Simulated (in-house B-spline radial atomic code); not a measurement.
# Pt⁸⁺: excited configurations

Aim: the energies of several excited configurations of Pt⁸⁺ above a reference configuration, each from its own self-consistent run.

Method: Dirac-Hartree-Fock, average of configuration, Fermi nucleus, basis-set limit. Code: in-house B-spline radial atomic code version 1.

### Step 1. The atom as given

- element: platinum (Z = 78)
- charge: +8
- electrons: 70
- configuration: [Xe] 4f14 5d2
- Hamiltonian: Dirac-Coulomb
- nucleus: Fermi, rms radius 5.427 fm

The outer shells:

[Xe] 4f14 5d2
```
[Xe] core
4f [↑↓][↑↓][↑↓][↑↓][↑↓][↑↓][↑↓]
5d [↑ ][↑ ][  ][  ][  ]
```

The boxes draw the filling by Hund's rule, which heavy ions in jj coupling don't follow; these runs average over all states of the configuration.

Settings of the run:

```ini
Z = 78
electrons = 70.0
configuration = [Xe] 4f14 5d2
hamiltonian = dirac
method = hf
spin_polarised = False
nucleus = fermi
rms_radius = 5.427
mass_number = 195
atomic_mass = 194.964794325
speed_of_light = 137.035999084
```

The reference is known from an earlier run: -18419.085337 hartree in all. Up to eight levels, counted from the top:

```
orbital  occupation  energy (eV)  <r> (bohr)
  4d5/2           6      -465.66      0.4719
  5s1/2           2      -241.57      0.9364
  4f5/2           6      -219.88      0.5033
  4f7/2           8      -216.25      0.5100
  5p1/2           2      -199.24      0.9955
  5p3/2           4      -181.84       1.068
  5d3/2         0.8      -126.26       1.257
  5d5/2         1.2      -124.05       1.283
```

### Step 2. Configuration [Kr] 4d9 4f14 5s2 5p6 5d2 7f1

The settings differ from step 1 so:

```diff
@@ -2,3 +2,3 @@
 electrons = 70.0
-configuration = [Xe] 4f14 5d2
+configuration = [Kr] 4d9 4f14 5s2 5p6 5d2 7f1
 hamiltonian = dirac
```

Main fields of the result record, rounded:

```text
status: converged
iterations: 10
energy [hartree]: {"total": -18403.1487106, "kinetic": 21041.5601113, "nuclear": -45875.7783317, "coulomb": 6772.16972996, "exact_exchange": -341.100220116}
breit [hartree]: {"gaunt": 23.14931, "retardation": -2.45355, "frequency_dependence": -0.4373787}
qed [hartree]: {"self_energy": 17.19154, "uehling": -3.429802, "wichmann_kroll": 0.147171}
recoil [hartree]: 0.03151436
total_with_corrections [hartree]: -18368.9499016
orbitals [hartree, bohr; first row names the columns]:
  - ["name", "occ", "eps", "<r>"]
  - ["1s1/2", 2.0, -2905.9665, 0.01715]
  - ["2s1/2", 2.0, -520.8023, 0.071652]
  - ["2p1/2", 2.0, -498.38308, 0.059135]
  - ["2p3/2", 4.0, -434.7239, 0.067521]
  - ["3s1/2", 2.0, -129.28928, 0.18613]
  - ["3p1/2", 2.0, -119.28908, 0.17663]
  - ["3p3/2", 4.0, -105.08691, 0.19192]
  - ["3d3/2", 4.0, -88.656666, 0.16781]
  - ["3d5/2", 6.0, -85.624095, 0.17251]
  - ["4s1/2", 2.0, -33.559989, 0.4137]
  - ["4p1/2", 2.0, -29.248966, 0.41693]
  - ["4p3/2", 4.0, -25.804481, 0.44846]
  - ["4d3/2", 3.6, -18.830757, 0.45772]
  - ["4d5/2", 5.4, -18.179697, 0.46829]
  - ["4f5/2", 6.0, -9.0980175, 0.49345]
  - ["4f7/2", 8.0, -8.9611313, 0.49957]
  - ["5s1/2", 2.0, -9.5977454, 0.91964]
  - ["5p1/2", 2.0, -8.0029051, 0.97342]
  - ["5p3/2", 4.0, -7.3235552, 1.0418]
  - ["5d3/2", 0.8, -5.1975733, 1.2076]
  - ["5d5/2", 1.2, -5.105816, 1.2316]
  - ["7f5/2", 0.42857, -1.1510126, 5.2207]
  - ["7f7/2", 0.57143, -1.1484848, 5.235]
sum_r [bohr^k]: {"-1": 588.1928, "1": 33.98059, "2": 51.88978}
energy_minus_base [hartree]: 15.9366266
energy_minus_base_with_corrections [hartree]: 15.9243927
```

It took 2.4 s on 1 thread, shared host.

energy_minus_base is the energy less that of the reference run.

### Step 3. [Kr] 4d10 4f14 5s2 5p5 5d2 7p1

The settings differ from step 2 so:

```diff
@@ -2,3 +2,3 @@
 electrons = 70.0
-configuration = [Kr] 4d9 4f14 5s2 5p6 5d2 7f1
+configuration = [Kr] 4d10 4f14 5s2 5p5 5d2 7p1
 hamiltonian = dirac
```

Result record:

```text
status: converged
iterations: 10
energy [hartree]: {"total": -18414.1060052, "kinetic": 21051.4975195, "nuclear": -45934.1697998, "coulomb": 6811.80073582, "exact_exchange": -343.234460782}
breit [hartree]: {"gaunt": 23.15781, "retardation": -2.454762, "frequency_dependence": -0.4367575}
qed [hartree]: {"self_energy": 17.18835, "uehling": -3.429338, "wichmann_kroll": 0.1471502}
recoil [hartree]: 0.03148965
total_with_corrections [hartree]: -18379.9020717
orbitals [hartree, bohr; first row names the columns]:
  - ["name", "occ", "eps", "<r>"]
  - ["1s1/2", 2.0, -2905.1903, 0.01715]
  - ["2s1/2", 2.0, -520.01689, 0.071656]
  - ["2p1/2", 2.0, -497.59287, 0.059139]
  - ["2p3/2", 4.0, -433.93771, 0.067527]
  - ["3s1/2", 2.0, -128.60397, 0.18618]
  - ["3p1/2", 2.0, -118.59541, 0.17669]
  - ["3p3/2", 4.0, -104.40257, 0.192]
  - ["3d3/2", 4.0, -87.964561, 0.16769]
  - ["3d5/2", 6.0, -84.934712, 0.17239]
  - ["4s1/2", 2.0, -33.038035, 0.4148]
  - ["4p1/2", 2.0, -28.750446, 0.4186]
  - ["4p3/2", 4.0, -25.329415, 0.45059]
  - ["4d3/2", 4.0, -18.303545, 0.46058]
  - ["4d5/2", 6.0, -17.658332, 0.47144]
  - ["4f5/2", 6.0, -8.6222368, 0.50132]
  - ["4f7/2", 8.0, -8.4886463, 0.50786]
  - ["5s1/2", 2.0, -9.2803258, 0.92835]
  - ["5p1/2", 1.6667, -7.7673299, 0.98406]
  - ["5p3/2", 3.3333, -7.1143694, 1.0533]
  - ["5d3/2", 0.8, -5.0078268, 1.2287]
  - ["5d5/2", 1.2, -4.9198868, 1.2528]
  - ["7p1/2", 0.33333, -1.928766, 3.457]
  - ["7p3/2", 0.66667, -1.8570288, 3.5931]
sum_r [bohr^k]: {"-1": 588.9414, "1": 32.01767, "2": 34.53493}
energy_minus_base [hartree]: 4.97933199
energy_minus_base_with_corrections [hartree]: 4.97222268
```

Wall time 2.3 s (1 thread, shared host).

### Step 4. Configuration [Kr] 4d10 4f14 5s2 5p5 5d2 9d1

The settings differ from step 3 so:

```diff
@@ -2,3 +2,3 @@
 electrons = 70.0
-configuration = [Kr] 4d10 4f14 5s2 5p5 5d2 7p1
+configuration = [Kr] 4d10 4f14 5s2 5p5 5d2 9d1
 hamiltonian = dirac
```

Result record:

```text
status: converged
iterations: 10
energy [hartree]: {"total": -18413.0110491, "kinetic": 21050.3184884, "nuclear": -45919.6174341, "coulomb": 6799.49711354, "exact_exchange": -343.209217007}
breit [hartree]: {"gaunt": 23.15663, "retardation": -2.454578, "frequency_dependence": -0.4367091}
qed [hartree]: {"self_energy": 17.18825, "uehling": -3.429337, "wichmann_kroll": 0.14715}
recoil [hartree]: 0.03148765
total_with_corrections [hartree]: -18378.8081472
orbitals [hartree, bohr; first row names the columns]:
  - ["name", "occ", "eps", "<r>"]
  - ["1s1/2", 2.0, -2905.3758, 0.01715]
  - ["2s1/2", 2.0, -520.19879, 0.071656]
  - ["2p1/2", 2.0, -497.7752, 0.059139]
  - ["2p3/2", 4.0, -434.11967, 0.067527]
  - ["3s1/2", 2.0, -128.78361, 0.18618]
  - ["3p1/2", 2.0, -118.77499, 0.17669]
  - ["3p3/2", 4.0, -104.58203, 0.192]
  - ["3d3/2", 4.0, -88.144642, 0.16769]
  - ["3d5/2", 6.0, -85.11475, 0.17238]
  - ["4s1/2", 2.0, -33.215955, 0.4148]
  - ["4p1/2", 2.0, -28.928182, 0.41859]
  - ["4p3/2", 4.0, -25.506947, 0.45058]
  - ["4d3/2", 4.0, -18.481645, 0.46054]
  - ["4d5/2", 6.0, -17.83637, 0.4714]
  - ["4f5/2", 6.0, -8.7999303, 0.50118]
  - ["4f7/2", 8.0, -8.6663089, 0.50771]
  - ["5s1/2", 2.0, -9.4515829, 0.92803]
  - ["5p1/2", 1.6667, -7.9376943, 0.98364]
  - ["5p3/2", 3.3333, -7.2836376, 1.0527]
  - ["5d3/2", 0.8, -5.1751718, 1.2258]
  - ["5d5/2", 1.2, -5.086819, 1.2496]
  - ["9d3/2", 0.4, -0.78878833, 8.2808]
  - ["9d5/2", 0.6, -0.78388735, 8.3345]
sum_r [bohr^k]: {"-1": 588.7548, "1": 36.77074, "2": 97.67747}
energy_minus_base [hartree]: 6.07428809
energy_minus_base_with_corrections [hartree]: 6.06614711
```

It took 2.7 s on 1 thread, shared host.

### Step 5. Run with [Kr] 4d9 4f14 5s2 5p6 5d2 8d1

The settings differ from step 4 so:

```diff
@@ -2,3 +2,3 @@
 electrons = 70.0
-configuration = [Kr] 4d10 4f14 5s2 5p5 5d2 9d1
+configuration = [Kr] 4d9 4f14 5s2 5p6 5d2 8d1
 hamiltonian = dirac
```

Result record:

```text
status: converged
iterations: 10
energy [hartree]: {"total": -18403.068506, "kinetic": 21041.498893, "nuclear": -45873.1419775, "coulomb": 6769.66668202, "exact_exchange": -341.092103461}
breit [hartree]: {"gaunt": 23.14969, "retardation": -2.45361, "frequency_dependence": -0.4373828}
qed [hartree]: {"self_energy": 17.19157, "uehling": -3.429804, "wichmann_kroll": 0.147171}
recoil [hartree]: 0.03151411
total_with_corrections [hartree]: -18368.8693535
orbitals [hartree, bohr; first row names the columns]:
  - ["name", "occ", "eps", "<r>"]
  - ["1s1/2", 2.0, -2906.0004, 0.01715]
  - ["2s1/2", 2.0, -520.83753, 0.071652]
  - ["2p1/2", 2.0, -498.41798, 0.059135]
  - ["2p3/2", 4.0, -434.75905, 0.067521]
  - ["3s1/2", 2.0, -129.32679, 0.18613]
  - ["3p1/2", 2.0, -119.32644, 0.17663]
  - ["3p3/2", 4.0, -105.12437, 0.19192]
  - ["3d3/2", 4.0, -88.693825, 0.16781]
  - ["3d5/2", 6.0, -85.661313, 0.17251]
  - ["4s1/2", 2.0, -33.596852, 0.41369]
  - ["4p1/2", 2.0, -29.285802, 0.41692]
  - ["4p3/2", 4.0, -25.841129, 0.44845]
  - ["4d3/2", 3.6, -18.867435, 0.4577]
  - ["4d5/2", 5.4, -18.216339, 0.46827]
  - ["4f5/2", 6.0, -9.1342037, 0.49342]
  - ["4f7/2", 8.0, -8.9972905, 0.49954]
  - ["5s1/2", 2.0, -9.6332065, 0.91943]
  - ["5p1/2", 2.0, -8.0378514, 0.97311]
  - ["5p3/2", 4.0, -7.3579659, 1.0415]
  - ["5d3/2", 0.8, -5.2306258, 1.2059]
  - ["5d5/2", 1.2, -5.1387126, 1.2298]
  - ["8d3/2", 0.4, -1.0741675, 6.0193]
  - ["8d5/2", 0.6, -1.0663165, 6.0658]
sum_r [bohr^k]: {"-1": 588.159, "1": 34.7923, "2": 61.78452}
energy_minus_base [hartree]: 16.0168312
energy_minus_base_with_corrections [hartree]: 16.0049408
```

Wall time 2.6 s (1 thread, shared host).

### Step 6. [Kr] 4d9 4f14 5s2 5p6 5d2 9g1

The settings differ from step 5 so:

```diff
@@ -2,3 +2,3 @@
 electrons = 70.0
-configuration = [Kr] 4d9 4f14 5s2 5p6 5d2 8d1
+configuration = [Kr] 4d9 4f14 5s2 5p6 5d2 9g1
 hamiltonian = dirac
```

Result record:

```text
status: converged
iterations: 10
energy [hartree]: {"total": -18402.510185, "kinetic": 21040.9433643, "nuclear": -45865.4929254, "coulomb": 6763.11878752, "exact_exchange": -341.079411404}
breit [hartree]: {"gaunt": 23.14947, "retardation": -2.453569, "frequency_dependence": -0.437386}
qed [hartree]: {"self_energy": 17.1916, "uehling": -3.42981, "wichmann_kroll": 0.1471713}
recoil [hartree]: 0.031513
total_with_corrections [hartree]: -18368.3111947
orbitals [hartree, bohr; first row names the columns]:
  - ["name", "occ", "eps", "<r>"]
  - ["1s1/2", 2.0, -2906.0987, 0.01715]
  - ["2s1/2", 2.0, -520.93557, 0.071652]
  - ["2p1/2", 2.0, -498.51614, 0.059135]
  - ["2p3/2", 4.0, -434.8571, 0.067521]
  - ["3s1/2", 2.0, -129.42321, 0.18613]
  - ["3p1/2", 2.0, -119.42297, 0.17663]
  - ["3p3/2", 4.0, -105.22074, 0.19192]
  - ["3d3/2", 4.0, -88.790429, 0.16781]
  - ["3d5/2", 6.0, -85.757861, 0.1725]
  - ["4s1/2", 2.0, -33.691561, 0.41369]
  - ["4p1/2", 2.0, -29.380451, 0.41691]
  - ["4p3/2", 4.0, -25.935606, 0.44844]
  - ["4d3/2", 3.6, -18.961703, 0.45769]
  - ["4d5/2", 5.4, -18.310538, 0.46825]
  - ["4f5/2", 6.0, -9.2284305, 0.49334]
  - ["4f7/2", 8.0, -9.0914827, 0.49945]
  - ["5s1/2", 2.0, -9.7235665, 0.91924]
  - ["5p1/2", 2.0, -8.1276513, 0.97288]
  - ["5p3/2", 4.0, -7.447291, 1.0412]
  - ["5d3/2", 0.8, -5.3186848, 1.2062]
  - ["5d5/2", 1.2, -5.2266165, 1.2302]
  - ["9g7/2", 0.44444, -0.51084296, 12.047]
  - ["9g9/2", 0.55556, -0.51095608, 12.044]
sum_r [bohr^k]: {"-1": 588.0609, "1": 40.7873, "2": 185.239}
energy_minus_base [hartree]: 16.5751522
energy_minus_base_with_corrections [hartree]: 16.5630997
```

Run time: 3.1 s. Hardware: 1 thread, shared host.

### Step 7. Configuration [Kr] 4d10 4f14 5s2 5p5 5d2 6s1

The settings differ from step 6 so:

```diff
@@ -2,3 +2,3 @@
 electrons = 70.0
-configuration = [Kr] 4d9 4f14 5s2 5p6 5d2 9g1
+configuration = [Kr] 4d10 4f14 5s2 5p5 5d2 6s1
 hamiltonian = dirac
```

Result record:

```text
status: converged
iterations: 10
energy [hartree]: {"total": -18415.9102839, "kinetic": 21053.8005845, "nuclear": -45954.1093671, "coulomb": 6827.71740403, "exact_exchange": -343.318905248}
breit [hartree]: {"gaunt": 23.15886, "retardation": -2.454783, "frequency_dependence": -0.4366302}
qed [hartree]: {"self_energy": 17.19124, "uehling": -3.429923, "wichmann_kroll": 0.1471742}
recoil [hartree]: 0.03149179
total_with_corrections [hartree]: -18381.7028449
orbitals [hartree, bohr; first row names the columns]:
  - ["name", "occ", "eps", "<r>"]
  - ["1s1/2", 2.0, -2904.949, 0.01715]
  - ["2s1/2", 2.0, -519.78161, 0.071656]
  - ["2p1/2", 2.0, -497.35499, 0.059139]
  - ["2p3/2", 4.0, -433.70027, 0.067527]
  - ["3s1/2", 2.0, -128.37253, 0.18617]
  - ["3p1/2", 2.0, -118.36117, 0.17669]
  - ["3p3/2", 4.0, -104.1685, 0.192]
  - ["3d3/2", 4.0, -87.729903, 0.1677]
  - ["3d5/2", 6.0, -84.700108, 0.17239]
  - ["4s1/2", 2.0, -32.810873, 0.41477]
  - ["4p1/2", 2.0, -28.519118, 0.41864]
  - ["4p3/2", 4.0, -25.098536, 0.45066]
  - ["4d3/2", 4.0, -18.07265, 0.46066]
  - ["4d5/2", 6.0, -17.427607, 0.47153]
  - ["4f5/2", 6.0, -8.39215, 0.50165]
  - ["4f7/2", 8.0, -8.2586549, 0.50821]
  - ["5s1/2", 2.0, -9.0726334, 0.9289]
  - ["5p1/2", 1.6667, -7.552956, 0.98686]
  - ["5p3/2", 3.3333, -6.9037897, 1.0578]
  - ["5d3/2", 0.8, -4.8066062, 1.2386]
  - ["5d5/2", 1.2, -4.7206103, 1.2634]
  - ["6s1/2", 1.0, -3.6891315, 1.895]
sum_r [bohr^k]: {"-1": 589.197, "1": 30.4123, "2": 24.66025}
energy_minus_base [hartree]: 3.17505337
energy_minus_base_with_corrections [hartree]: 3.17144943
```

It took 2.3 s on 1 thread, shared host.

### Step 8. The excitation energies

| net move | configuration | energy above the reference (eV) | with Breit, QED, recoil (eV) | largest <r> (bohr) |
| --- | --- | --- | --- | --- |
| 5p → 6s | [Kr] 4d10 4f14 5s2 5p5 5d2 6s1 | 86.398 | 86.300 | 1.89 |
| 5p → 7p | [Kr] 4d10 4f14 5s2 5p5 5d2 7p1 | 135.49 | 135.30 | 3.59 |
| 5p → 9d | [Kr] 4d10 4f14 5s2 5p5 5d2 9d1 | 165.29 | 165.07 | 8.33 |
| 4d → 7f | [Kr] 4d9 4f14 5s2 5p6 5d2 7f1 | 433.66 | 433.32 | 5.23 |
| 4d → 8d | [Kr] 4d9 4f14 5s2 5p6 5d2 8d1 | 435.84 | 435.52 | 6.07 |
| 4d → 9g | [Kr] 4d9 4f14 5s2 5p6 5d2 9g1 | 451.03 | 450.70 | 12.0 |

Quantum defects of the promoted electron, δ = n − ζ/√(−2ε) with ζ = 9 and ε its orbital energy in hartree:

| promotion | δ |
| --- | --- |
| 5p → 6s | 2.687 |
| 5p → 7p | 2.360 |
| 5p → 9d | 1.821 |
| 4d → 7f | 1.064 |
| 4d → 8d | 1.846 |
| 4d → 9g | 0.097 |

**Reading.** The energies run from 86.398 eV (5p → 6s) to 451.03 eV (4d → 9g). Koopmans' estimate of the ionisation threshold is 124.05 eV; 5 configurations exceed it by over 2 % and could autoionise. Of those tabulated, the defect is largest for 6s (2.69) and least for 9g (0.10): low angular momentum penetrates the core, high angular momentum stays outside it. Two partly filled shells share a symmetry and can mix in the average, which may lower the energy, for: 5p → 7p; 5p → 9d; 4d → 7f; 4d → 8d; 4d → 9g. These are averages over configurations, without correlation, not spectroscopic levels.
